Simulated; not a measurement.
**Ge3PN: lattice vibrations and screening**

The task, for Ge3PN: relax the cell, tighten the relaxation for response calculations, get the zone-centre modes and read the electric field gradients at the nuclei.

Computed with an electronic-structure code (DFT PBE, scalar-relativistic, plane waves, PAW, unless a step's input says otherwise).

## (1) Starting point

Symmetry: Pm-3m, No. 221, cubic system. The conventional cell has a = 3.830 Å, b = 3.830 Å, c = 3.830 Å, α = 90.00°, β = 90.00°, γ = 90.00°. Around Ge (site symmetry 4/mmm) lie 2 N at 1.91 Å and 8 Ge at 2.71 Å and 4 P at 2.71 Å. P (site symmetry m-3m) has 12 Ge at 2.71 Å as nearest neighbours. N (site symmetry m-3m) has 6 Ge at 1.91 Å as nearest neighbours.

Coordinates:

```cif
data_structure
_symmetry_space_group_name_H-M 'Pm-3m'
_symmetry_Int_Tables_number 221
_cell_length_a 3.8296
_cell_length_b 3.8296
_cell_length_c 3.8296
_cell_angle_alpha 90.000
_cell_angle_beta 90.000
_cell_angle_gamma 90.000
_cell_volume 56.16
loop_
_atom_site_label
_atom_site_type_symbol
_atom_site_symmetry_multiplicity
_atom_site_Wyckoff_symbol
_atom_site_fract_x
_atom_site_fract_y
_atom_site_fract_z
_atom_site_occupancy
Ge1 Ge 3 c 0.00000 0.50000 0.50000 1
P1 P 1 a 0.00000 0.00000 0.00000 1
N1 N 1 b 0.50000 0.50000 0.50000 1
```

The cell was made up by rule, so the compound may not exist in this form.

## (2) Quick check of gap, pressure and forces

Contents of input.yaml:

```yaml
crystal:
  lattice:
    - [3.8295580737, 0.0, 0.0]
    - [0.0, 3.8295580737, 0.0]
    - [0.0, 0.0, 3.8295580737]
  atoms:
    - { symbol: Ge, position: [0.0, 0.5, 0.5] }
    - { symbol: Ge, position: [0.5, 0.0, 0.5] }
    - { symbol: Ge, position: [0.5, 0.5, 0.0] }
    - { symbol: P, position: [0.0, 0.0, 0.0] }
    - { symbol: "N", position: [0.5, 0.5, 0.5] }
basis:
  ecutwfc: 420
kpoints:
  mp_grid: { grid: [6, 6, 6] }
hamiltonian:
  xc: pbe
scf:
  occupations: { method: gaussian, width: 0.1 }
output:
  forces: true
  stress: true
  eigenvalues: true
```

What it wrote (excerpt; [...] marks lines left out):

```text
[...]
SCF converged after 7 iterations
Free energy (F): -14016.407725 eV
[...]
E sigma→0 (E₀):  -14016.403339 eV
Entropy (-TS):   -0.008772 eV (-1.754 meV/atom)
Fermi energy:    17.171874 eV
[...]
--- Forces (eV/Å), atoms counted from 1 ---
  atom   1  Ge     0.00000000     0.00000000     0.00000000
  atom   2  Ge     0.00000000    -0.00000000     0.00000000
  atom   3  Ge     0.00000000    -0.00000000    -0.00000000
  atom   4  P     -0.00000000     0.00000000     0.00000000
  atom   5  N      0.00000000     0.00000000     0.00000000
[...]
--- Stress (GPa, compression-positive) ---
       70.367934      -0.000000       0.000000
        0.000000      70.367934       0.000000
        0.000000       0.000000      70.367934
  P = ⅓ Tr σ = 70.3679 GPa (703.679 kbar)
--- Band table (eV; the first three rows and the last of 20) ---
[...]
```

Run time: 2.5 s. Hardware: 1 thread of an x86-64 CPU, shared host; peak memory 0.4 GiB.

From the probe: pressure 70.4 GPa, largest force 0.00 eV/Å, gap on this mesh none (metal). Stress or forces are large, so a loose relaxation on a coarse mesh comes first.

## (3) Rough relaxation on the coarse mesh

Edit input.yaml of step 2 so:

```diff
@@ -23 +23,6 @@
   eigenvalues: true
+relax:
+  adjacent_minimum: "off"
+  f_tol: 0.05
+  max_steps: 80
+  cell: { stress_tol: 0.5 }
```

What it wrote:

```text
Warning: RAYON_NUM_THREADS=1 ignored (pool sized by the plan → 1); use --threads N
Engine: dft, x86_64-unknown-linux-gnu
Pseudopotentials: kind: paw
Pseudopotential: Ge, paw, valence charge 14, recommended cutoff 420 eV (normal), Ge.paw
Pseudopotential: P, paw, valence charge 5, recommended cutoff 420 eV (normal), P.paw
Pseudopotential: N, paw, valence charge 5, recommended cutoff 420 eV (normal), N.paw
Functional definition: PBE
  parameter kappa = 0.804
  parameter beta = 0.06672455060314922
  exchange = pbe_x(kappa = kappa, mu = beta*pi^2/3)
  correlation = pbe_c(beta = beta)
Crystal: 5 atoms, lattice volume = 56.162 Å³
Basis set: ecut = 420 eV, 1045 PW (Γ), exchange–correlation on 54×54×54 points (8 copies of the dense FFT grid, shifted against one another)
Bands: 32, of which v1, the nominal top of the filled ones, is band 26 counted from 1 (25 counted from 0)
Symmetry: 48 space group operations
Space group: Pm-3m (ITA 221), of the structure as read, at distance tolerance 3.8e-5 Å
k-points: 20 of 216
Non-local potential: Ge, projectors of the file, l = 0: 2, l = 1: 2, l = 2: 3, l = 3: 1
Non-local potential: P, projectors of the file, l = 0: 2, l = 1: 2, l = 2: 2
Non-local potential: N, projectors of the file, l = 0: 2, l = 1: 2, l = 2: 1
PAW form: soft (Blöchl's): semilocal exchange-correlation on the pseudo side does not see the compensation charge
PAW one-centre angular grid: Ge, 590 points (default); XC on 64 Gauss nodes
PAW one-centre angular grid: P, 110 points (default); XC on 64 Gauss nodes
PAW one-centre angular grid: N, 110 points (default); XC on 64 Gauss nodes
Initial density: superposition of atomic densities (neutral atoms: chi_scale 0, normalization atom), corrected by the library's trained network
Initial wavefunctions: pseudopotential atomic-orbital guess
Functional: x = pbe(κ = 0.804, μ = 0.2195149727645171), c = pbe(β = 0.06672455060314922)
SCF iter   1: F=—  HF=-14016.450467 eV  |F-HF|=—  |Δ(HF+E_count)|=         —  Δρ=1.06e-2  dr2=1.75e-1  ethr=1.77e-3  ⟨swp⟩=5.7  Hψ=2510  notcnv=0
preconditioner: auto → Resta (q_TF=auto, 2.694 Å⁻¹)  ε∞=3.8  [insulator: Δε(μ)=0.132 eV  Ē_g=21.519 eV  σ=0.100 eV  W_gap=0.64  n_scr=18 (ndim 8)  ℏωp=35.7 eV  f_vac=0.000  D(μ)=1.42/eV (n_scr^D=6)  ε∞_Penn≈3.8]
SCF iter   2: F=—  HF=-14016.421418 eV  |F-HF|=—  |Δ(HF+E_count)|=   2.90e-2  Δρ=5.80e-3  dr2=5.42e-2  ethr=3.37e-4  ⟨swp⟩=1.1  Hψ=801  notcnv=0
SCF iter   3: F=—  HF=-14016.407875 eV  |F-HF|=—  |Δ(HF+E_count)|=   1.35e-2  Δρ=9.38e-4  dr2=3.02e-4  ethr=1.04e-4  ⟨swp⟩=2.0  Hψ=794  notcnv=0
SCF iter   4: F=—  HF=-14016.407761 eV  |F-HF|=—  |Δ(HF+E_count)|=   1.14e-4  Δρ=2.88e-4  dr2=2.54e-5  ethr=5.81e-7  ⟨swp⟩=2.0  Hψ=1145  notcnv=0
SCF iter   5: F=—  HF=-14016.407728 eV  |F-HF|=—  |Δ(HF+E_count)|=   3.29e-5  Δρ=1.01e-4  dr2=3.86e-6  ethr=4.88e-8  ⟨swp⟩=2.0  Hψ=1101  notcnv=0  defer=3
SCF iter   6: F=—  HF=-14016.407725 eV  |F-HF|=—  |Δ(HF+E_count)|=   3.13e-6  Δρ=2.01e-5  dr2=1.54e-7  ethr=7.43e-9  ⟨swp⟩=2.0  Hψ=1123  notcnv=0  defer=3
SCF iter   7: F=-14016.407725 eV  HF=-14016.407725 eV  |F-HF|=1.05e-9  |Δ(HF+E_count)|=   3.80e-8  Δρ=2.10e-6  dr2=1.70e-9  ethr=1.92e-10  ⟨swp⟩=7.5  Hψ=2339  notcnv=0
SCF 1 converged in 7 iterations: F = -14016.407725 eV  dr2 = 1.70e-9
relax step   1: F+E_penalty+E_count = -14016.40772461 eV  Δ(F+E_penalty+E_count) = +0.000e0 eV  max|allowed force component| = 2.511e-29 eV/Å  Δτ_max = 0.0000 Å  P = +70.368 GPa  Ω = 56.162 Å³  (7 SCF iters, dr2 threshold 1.00e-7 eV, accepted)
Crystal: 5 atoms, lattice volume = 64.783 Å³
Basis set: ecut = 420 eV, 1309 PW (Γ), exchange–correlation on 54×54×54 points (8 copies of the dense FFT grid, shifted against one another)
Initial density: handed on by an earlier stage of this run
Initial wavefunctions: those handed on with the density
iter 1 solved again at ethr=7.90e-4 eV; its pass at ethr=3.10e-3 eV (dr2=4.11e-1 eV) is discarded
SCF iter   1: F=—  HF=-14019.226315 eV  |F-HF|=—  |Δ(HF+E_count)|=         —  Δρ=2.45e-2  dr2=4.17e-1  ethr=7.90e-4  ⟨swp⟩=1.0  Hψ=3106  notcnv=0
preconditioner: auto → Resta (q_TF=auto, 2.630 Å⁻¹)  ε∞=3.6  [insulator: Δε(μ)=0.207 eV  Ē_g=20.658 eV  σ=0.100 eV  W_gap=0.83  n_scr=18 (ndim 8)  ℏωp=33.3 eV  f_vac=0.000  D(μ)=0.96/eV (n_scr^D=6)  ε∞_Penn≈3.6]
SCF iter   2: F=—  HF=-14019.155194 eV  |F-HF|=—  |Δ(HF+E_count)|=   7.11e-2  Δρ=9.49e-3  dr2=6.71e-2  ethr=7.90e-4  ⟨swp⟩=2.0  Hψ=880  notcnv=0
preconditioner: auto → Kerker (q_TF=auto, 2.630 Å⁻¹)  [metal: Δε(μ)=0.085 eV  Ē_g=20.618 eV  σ=0.100 eV  W_gap=0.42  n_scr=18 (ndim 8)  ℏωp=33.3 eV  f_vac=0.000  D(μ)=1.18/eV (n_scr^D=6)]
SCF iter   3: F=—  HF=-14019.143578 eV  |F-HF|=—  |Δ(HF+E_count)|=   1.16e-2  Δρ=1.60e-3  dr2=8.58e-4  ethr=1.29e-4  ⟨swp⟩=2.0  Hψ=910  notcnv=0
SCF iter   4: F=—  HF=-14019.143572 eV  |F-HF|=—  |Δ(HF+E_count)|=   6.20e-6  Δρ=3.45e-4  dr2=4.71e-5  ethr=1.65e-6  ⟨swp⟩=2.0  Hψ=1217  notcnv=0
SCF iter   5: F=—  HF=-14019.143563 eV  |F-HF|=—  |Δ(HF+E_count)|=   8.27e-6  Δρ=1.16e-4  dr2=7.94e-6  ethr=9.07e-8  ⟨swp⟩=2.0  Hψ=1135  notcnv=0
SCF iter   6: F=-14019.143563 eV  HF=-14019.143563 eV  |F-HF|=8.67e-8  |Δ(HF+E_count)|=   1.82e-7  Δρ=3.09e-5  dr2=3.87e-7  ethr=9.62e-10  ⟨swp⟩=4.5  Hψ=2572  notcnv=0
SCF 2 converged in 6 iterations: F = -14019.143563 eV  dr2 = 3.87e-7
relax step   2: F+E_penalty+E_count = -14019.14356322 eV  Δ(F+E_penalty+E_count) = -2.736e0 eV  max|allowed force component| = 3.839e-30 eV/Å  Δτ_max = 0.0000 Å  P = +34.705 GPa  Ω = 64.783 Å³  energy of the carried Pulay correction = -1.090e-2 eV  (6 SCF iters, dr2 threshold 5.00e-7 eV, accepted)
Crystal: 5 atoms, lattice volume = 74.244 Å³
Basis set: ecut = 420 eV, 1419 PW (Γ), exchange–correlation on 54×54×54 points (8 copies of the dense FFT grid, shifted against one another)
iter 1 solved again at ethr=5.89e-4 eV; its pass at ethr=3.10e-3 eV (dr2=3.06e-1 eV) is discarded
SCF iter   1: F=—  HF=-14020.476998 eV  |F-HF|=—  |Δ(HF+E_count)|=         —  Δρ=1.84e-2  dr2=3.11e-1  ethr=5.89e-4  ⟨swp⟩=1.0  Hψ=3152  notcnv=0
preconditioner: auto → Kerker (q_TF=auto, 2.571 Å⁻¹)  [metal: Δε(μ)=0.068 eV  Ē_g=19.954 eV  σ=0.100 eV  W_gap=0.37  n_scr=18 (ndim 8)  ℏωp=31.1 eV  f_vac=0.000  D(μ)=3.05/eV (n_scr^D=26)]
SCF iter   2: F=—  HF=-14020.441272 eV  |F-HF|=—  |Δ(HF+E_count)|=   3.57e-2  Δρ=8.29e-3  dr2=6.98e-2  ethr=5.89e-4  ⟨swp⟩=1.9  Hψ=727  notcnv=0
SCF iter   3: F=—  HF=-14020.432579 eV  |F-HF|=—  |Δ(HF+E_count)|=   8.69e-3  Δρ=1.19e-3  dr2=6.16e-4  ethr=1.34e-4  ⟨swp⟩=2.0  Hψ=783  notcnv=0
SCF iter   4: F=—  HF=-14020.432623 eV  |F-HF|=—  |Δ(HF+E_count)|=   4.40e-5  Δρ=4.15e-4  dr2=1.29e-4  ethr=1.18e-6  ⟨swp⟩=2.0  Hψ=1165  notcnv=0
SCF iter   5: F=—  HF=-14020.432622 eV  |F-HF|=—  |Δ(HF+E_count)|=   1.56e-6  Δρ=1.43e-4  dr2=1.59e-5  ethr=2.48e-7  ⟨swp⟩=2.0  Hψ=1145  notcnv=0
SCF iter   6: F=—  HF=-14020.432621 eV  |F-HF|=—  |Δ(HF+E_count)|=   7.97e-7  Δρ=3.66e-5  dr2=1.18e-6  ethr=3.06e-8  ⟨swp⟩=2.0  Hψ=833  notcnv=0
SCF iter   7: F=-14020.432621 eV  HF=-14020.432621 eV  |F-HF|=2.42e-8  |Δ(HF+E_count)|=   8.83e-8  Δρ=6.68e-6  dr2=4.48e-8  ethr=9.62e-10  ⟨swp⟩=5.8  Hψ=2495  notcnv=0
SCF 3 converged in 7 iterations: F = -14020.432621 eV  dr2 = 4.48e-8
relax step   3: F+E_penalty+E_count = -14020.43262077 eV  Δ(F+E_penalty+E_count) = -1.289e0 eV  max|allowed force component| = 3.378e-29 eV/Å  Δτ_max = 0.0000 Å  P = +11.369 GPa  Ω = 74.244 Å³  energy of the carried Pulay correction = -2.123e-2 eV  (7 SCF iters, dr2 threshold 5.00e-7 eV, accepted)
[... 11 lines left out ...]
relax step   4: F+E_penalty+E_count = -14020.67132290 eV  Δ(F+E_penalty+E_count) = -2.387e-1 eV  max|allowed force component| = 8.809e-30 eV/Å  Δτ_max = 0.0000 Å  P = +0.737 GPa  Ω = 80.971 Å³  energy of the carried Pulay correction = -2.772e-2 eV  (6 SCF iters, dr2 threshold 5.00e-7 eV, accepted)
[... 11 lines left out ...]
relax step   5: F+E_penalty+E_count = -14020.67195222 eV  Δ(F+E_penalty+E_count) = -6.293e-4 eV  max|allowed force component| = 9.795e-30 eV/Å  Δτ_max = 0.0000 Å  P = -0.094 GPa  Ω = 81.549 Å³  energy of the carried Pulay correction = -2.825e-2 eV  (6 SCF iters, dr2 threshold 5.00e-7 eV, accepted)
[... 12 lines left out ...]
relax step   6: F+E_penalty+E_count = -14020.89813616 eV  Δ(F+E_penalty+E_count) = -2.262e-1 eV  max|allowed force component| = 7.599e-30 eV/Å  Δτ_max = 0.0000 Å  P = +3.746 GPa  Ω = 81.549 Å³  stress off target by 3.75e0 GPa  SCF on the basis re-selected at this cell (its energy is not comparable with the rows above)  (7 SCF iters)
[... 13 lines left out ...]
relax step   7: F+E_penalty+E_count = -14020.93477422 eV  Δ(F+E_penalty+E_count) = -3.664e-2 eV  max|allowed force component| = 1.292e-29 eV/Å  Δτ_max = 0.0000 Å  P = +1.041 GPa  Ω = 84.198 Å³  energy of the carried Pulay correction = -2.487e-3 eV  (6 SCF iters, dr2 threshold 5.00e-7 eV, accepted)
[... 12 lines left out ...]
relax step   8: F+E_penalty+E_count = -14020.93708908 eV  Δ(F+E_penalty+E_count) = -2.315e-3 eV  max|allowed force component| = 6.101e-30 eV/Å  Δτ_max = 0.0000 Å  P = +0.001 GPa  Ω = 85.313 Å³  energy of the carried Pulay correction = -3.760e-3 eV  (6 SCF iters, dr2 threshold 5.00e-7 eV, accepted)
iter 1 solved again at ethr=1.04e-7 eV; its pass at ethr=3.10e-3 eV (dr2=5.38e-5 eV) is discarded
SCF iter   1: F=—  HF=-14020.930600 eV  |F-HF|=—  |Δ(HF+E_count)|=         —  Δρ=1.38e-3  dr2=4.44e-5  ethr=1.04e-7  ⟨swp⟩=3.1  Hψ=4146  notcnv=0
preconditioner: auto → Kerker (q_TF=auto, 2.512 Å⁻¹)  [metal: Δε(μ)=0.027 eV  Ē_g=19.391 eV  σ=0.100 eV  W_gap=0.15  n_scr=26 (ndim 8)  ℏωp=29.0 eV  f_vac=0.000  D(μ)=3.01/eV (n_scr^D=26)]
SCF iter   2: F=—  HF=-14020.938171 eV  |F-HF|=—  |Δ(HF+E_count)|=   7.57e-3  Δρ=6.98e-4  dr2=9.15e-6  ethr=8.55e-8  ⟨swp⟩=2.0  Hψ=799  notcnv=0
SCF iter   3: F=—  HF=-14020.940545 eV  |F-HF|=—  |Δ(HF+E_count)|=   2.37e-3  Δρ=5.94e-5  dr2=9.92e-8  ethr=1.76e-8  ⟨swp⟩=2.0  Hψ=796  notcnv=0
SCF iter   4: F=—  HF=-14020.940559 eV  |F-HF|=—  |Δ(HF+E_count)|=   1.32e-5  Δρ=4.53e-6  dr2=1.27e-8  ethr=1.91e-10  ⟨swp⟩=2.0  Hψ=1161  notcnv=0
iter 5 did not close the SCF: its close was put off for the readings that it lacked (scf_convergence_deferred on its scf_iter line)
SCF iter   5: F=-14020.940559 eV  HF=-14020.940559 eV  |F-HF|=2.93e-9  |Δ(HF+E_count)|=   1.32e-8  Δρ=2.07e-6  dr2=3.64e-9  ethr=2.44e-11  ⟨swp⟩=2.0  Hψ=1137  notcnv=0
SCF iter   6: F=-14020.940559 eV  HF=-14020.940559 eV  |F-HF|=2.73e-11  |Δ(HF+E_count)|=   3.75e-9  Δρ=3.93e-7  dr2=1.44e-10  ethr=7.01e-12  ⟨swp⟩=3.5  Hψ=2087  notcnv=0
SCF 9 converged in 6 iterations: F = -14020.940559 eV  dr2 = 1.44e-10
relax step   9: F+E_penalty+E_count = -14020.94055861 eV  Δ(F+E_penalty+E_count) = -3.470e-3 eV  max|allowed force component| = 1.714e-29 eV/Å  Δτ_max = 0.0000 Å  P = -0.015 GPa  Ω = 85.313 Å³  stress off target by 1.45e-2 GPa  SCF on the basis re-selected at this cell (its energy is not comparable with the rows above)  (6 SCF iters)
basis re-selected at this cell: Δ(F+E_penalty+E_count) = -3.470e-3 eV, ΔP = -0.015 GPa vs the last step (what re-selecting the basis moved, of the pressure what is left beyond the Pulay correction that the steps carried, after the strain that the cell walked since its last selection, with what the two solves' SCF thresholds leave and, on support functions, any second-order correction that the steps lacked; it is no measure of the basis error at this ecutwfc). This SCF's stress stands 1.45e-2 GPa from its target on what of the cell is left free (relax.cell.stress_tol is 5.00e-1 GPa) and its largest allowed force component is 1.71e-29 eV/Å (relax.f_tol is 5.00e-2 eV/Å): within both
SCF converged after 6 iterations
Free energy (F): -14020.940559 eV
Harris-Foulkes:  -14020.940559 eV  (|F-HF|=2.73e-11)
Internal energy: -14020.925486 eV  (E = F + TS)
E sigma→0 (E₀):  -14020.933023 eV
Entropy (-TS):   -0.015072 eV (-3.014 meV/atom)
Fermi energy:    9.734805 eV
--- Per-component energies (eV) ---
  E_band       = -375.324212
  E_kinetic    = 522.845677
  E_local      = -7378.866266  (includes V_loc(G=0)·N_el)
  E_nonlocal   = 1323.083526
  E_hartree    = 3211.002912
  E_xc         = -345.453765
  E_vxc        = -326.745365  (∫ρ·V_xc dr)
  E_paw        = -6740.954785  (= ΣΔE_a)
  E_vpaw       = -937.649350  (= ΣTr[D̂ρ^β])
  E_aug_tail   = 0.001103  (compensation charges beyond the density's cutoff)
  E_ewald      = -4612.583888
  E_smearing   = -0.015072  (= −TS)
  E_closure    = 0.000000  (closes the sum)
  Σ components = -14020.940559   (vs F -14020.940559, Δ=0.00e0)
--- Forces (eV/Å), atoms counted from 1 ---
  atom   1  Ge     0.00000000    -0.00000000     0.00000000
  atom   2  Ge     0.00000000     0.00000000     0.00000000
  atom   3  Ge     0.00000000     0.00000000     0.00000000
  atom   4  P     -0.00000000    -0.00000000     0.00000000
  atom   5  N      0.00000000     0.00000000     0.00000000
  max |Σ_I F_I| component: 3.00e-29 eV/Å
--- Stress (GPa, compression-positive) ---
       -0.014507      -0.000000      -0.000000
       -0.000000      -0.014507       0.000000
       -0.000000       0.000000      -0.014507
  P = ⅓ Tr σ = -0.0145 GPa (-0.145 kbar)
--- Band table (eV; the first three rows and the last of 20) ---
  k-point 0: bands = ["-15.2952", "-15.2378", "-15.2378", "-15.2378", "-15.2210", "-15.2210", "-15.1936", "-15.1936", "-15.1936", "-15.1673", "-15.1593", "-15.1593", "-15.1369", "-15.1369", "-15.1369", "-6.3767", "-0.9579", "3.3592", "3.3592", "3.3592", "3.6227", "3.6227", "4.5959", "7.8131", "7.8131", "7.8131", "12.0240", "12.0240", "12.0240", "14.2893", "14.2893", "14.2893"]
  k-point 1: bands = ["-15.2862", "-15.2368", "-15.2319", "-15.2319", "-15.2206", "-15.2177", "-15.1947", "-15.1936", "-15.1936", "-15.1702", "-15.1650", "-15.1592", "-15.1437", "-15.1437", "-15.1369", "-6.2991", "-1.0807", "2.0307", "3.4776", "3.4776", "3.7075", "3.9739", "5.6948", "7.7007", "7.7007", "8.4283", "11.0805", "11.5067", "11.5067", "13.7513", "13.8170", "13.8170"]
  k-point 2: bands = ["-15.2646", "-15.2344", "-15.2198", "-15.2162", "-15.2162", "-15.2094", "-15.1969", "-15.1930", "-15.1930", "-15.1800", "-15.1779", "-15.1616", "-15.1616", "-15.1590", "-15.1369", "-6.1256", "-1.4702", "1.6141", "2.9361", "3.7539", "3.7539", "3.8960", "7.3548", "7.3548", "8.1894", "9.5585", "9.9026", "11.0702", "11.0702", "12.6997", "13.0235", "13.0235"]
  k-point 19: bands = ["-15.2244", "-15.2237", "-15.2237", "-15.2237", "-15.2209", "-15.2209", "-15.2209", "-15.1873", "-15.1873", "-15.1688", "-15.1688", "-15.1688", "-15.1525", "-15.1525", "-15.1525", "-5.5717", "0.1781", "0.5636", "0.5636", "0.5636", "4.4700", "4.4700", "4.4700", "9.8274", "9.8274", "9.8274", "11.8329", "13.3200", "13.3200", "13.3200", "14.7247", "14.7247"]
--- Relaxed structure (7 steps of the walk, 7 accepted, 2 SCFs on fresh bases) ---
  F+E_penalty+E_count = -14020.94055861 eV   max|allowed force component| = 1.714e-29 eV/Å   (the final SCF, on the basis selected at the relaxed cell)
  cell:  # Å, volume = 85.3126 Å³
    - [4.402213147987894, -1.1170393677445967e-32, 6.7407548053553255e-34]
    - [-1.1170393677445967e-32, 4.402213147987894, 0.0]
    - [6.7407548053553255e-34, 0.0, 4.402213147987894]
  atoms:
    - { symbol: Ge, position: [-2.305012417054899e-36, 0.5, 0.5] }
    - { symbol: Ge, position: [0.5, -7.167285846583232e-47, 0.5] }
    - { symbol: Ge, position: [0.5, 0.5, 4.9243447092020696e-36] }
    - { symbol: P, position: [-5.050072659213416e-35, 5.238664585112646e-37, -1.3620527919038725e-36] }
    - { symbol: N, position: [0.5, 0.5, 0.5] }
```

Wall time 28 s (1 thread of an x86-64 CPU, shared host); peak memory 0.44 GiB.

Step by step:

| step | energy from step 1 (eV/cell) | largest force component (eV/Å) | pressure (GPa) | volume (Å³) |
| --- | --- | --- | --- | --- |
| 1 | 0.0000 | 0.0000 | 70.37 | 56.16 |
| 2 | -2.7358 | 0.0000 | 34.71 | 64.78 |
| 3 | -4.0249 | 0.0000 | 11.37 | 74.24 |
| 4 | -4.2636 | 0.0000 | 0.74 | 80.97 |
| 5 | -4.2642 | 0.0000 | -0.09 | 81.55 |
| 6 | -4.4904 | 0.0000 | 3.75 | 81.55 |
| 7 | -4.5270 | 0.0000 | 1.04 | 84.20 |
| 8 | -4.5294 | 0.0000 | 0.00 | 85.31 |
| 9 | -4.5328 | 0.0000 | -0.01 | 85.31 |

Step 1 is the start. Steps 6, 9 each repeat the geometry before them on a plane-wave basis chosen anew, so the energy can jump there without any move.

|  | before | after | change |
| --- | --- | --- | --- |
| a (Å) | 3.830 | 4.402 | +15.0 % |
| b (Å) | 3.830 | 4.402 | +15.0 % |
| c (Å) | 3.830 | 4.402 | +15.0 % |
| volume (Å³/atom) | 11.23 | 17.06 | +51.9 % |
| shortest distance (Å) | 1.915 | 2.201 | +15.0 % |
| space group (0.01 Å) | Pm-3m | Pm-3m | same |

Forces and stress were held to the start's 48 operations: a distortion of lower symmetry was not tested.

(Continued in part 2 of 2.)
